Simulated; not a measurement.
# MoRu5: one candidate of a structure search, part 3 of 4

Where does this trial cell of MoRu5 go when cell and atoms are let free?

DFT PBE, scalar-relativistic, plane waves, PAW. The steps go on from the part before.

## (4) Spin check on a coarse mesh

input.yaml

```yaml
crystal:
  lattice:
    - [2.7172682952, 0.0, 0.0]
    - [-1.3586341476, 2.3532233725, 0.0]
    - [0.0, 0.0, 13.3046613242]
  atoms:
    - { symbol: Mo, position: [0.0, 0.0, 0.5], spin: 1.0 }
    - { symbol: Ru, position: [0.6666666667, 0.3333333333, 0.6704433258], spin: 1.0 }
    - { symbol: Ru, position: [0.3333333333, 0.6666666667, 0.3295566742], spin: 1.0 }
    - { symbol: Ru, position: [0.6666666667, 0.3333333333, 0.1632768263], spin: 1.0 }
    - { symbol: Ru, position: [0.0, 0.0, 0.0], spin: 1.0 }
    - { symbol: Ru, position: [0.3333333333, 0.6666666667, 0.8367231737], spin: 1.0 }
basis:
  ecutwfc: 420
kpoints:
  mp_grid: { grid: [6, 6, 2] }
hamiltonian:
  xc: pbe
scf:
  occupations: { method: gaussian, width: 0.1 }
  lower_state_search: "off"
output:
  forces: true
  stress: true
  eigenvalues: true
  populations: true
magnetization:
  spin_polarized: true
```

Run with:

```
> dft run input.yaml --threads 1 --pin off --max-ram 2560MiB --backend cpu --events-out ev --progress --plain --runs-dir out
```

Standard output, shortened:

```text
[...]
SCF converged after 20 iterations
Magnetization: 0.0000 μB (47.0000 up, 47.0000 down)
Absolute magnetization: 0.0000 μB (∫|ρ↑−ρ↓|, with the PAW one-centre terms)
Spin contamination: 0.0000 ħ² per cell (⟨S²⟩ above its minimum at these occupations)
[...]
        0.000000       0.000000       0.028617
  P = ⅓ Tr σ = -0.0213 GPa (-0.213 kbar)
--- Band table (eV; the first three rows and the last of 28) ---
[...]
--- Löwdin populations: 6 sites ---
  site symbol       q [e]    m [muB]
     0     Mo     13.8998     0.0000
     1     Ru     15.9251    -0.0000
     2     Ru     15.9251    -0.0000
     3     Ru     15.9165     0.0000
     4     Ru     15.8988    -0.0000
     5     Ru     15.9165     0.0000
  spilling = 0.005513 (of n_electrons = 94.000000)
```

Run time: 14 s. Hardware: 1 thread of Intel Xeon Platinum 8259CL at 2.50GHz (Skylake/Cascade Lake), shared host; peak memory 0.47 GiB.

Per atom:

| atom | Löwdin electrons |
| --- | --- |
| Mo1 | 13.90 |
| Ru2 | 15.93 |
| Ru3 | 15.93 |
| Ru4 | 15.92 |
| Ru5 | 15.90 |
| Ru6 | 15.92 |

The Löwdin counts miss 0.52 of the 94 electrons, which the atomic orbitals do not span, so they are no charges.

The same cell is solved with trial moments on Mo and Ru. The largest site moment that stays is 0.00 μB and the cell's total 0.00 μB. The workflow keeps spin only above 0.25 μB on a site, so the next run goes without spin.

(Continued in part 4 of 4.)
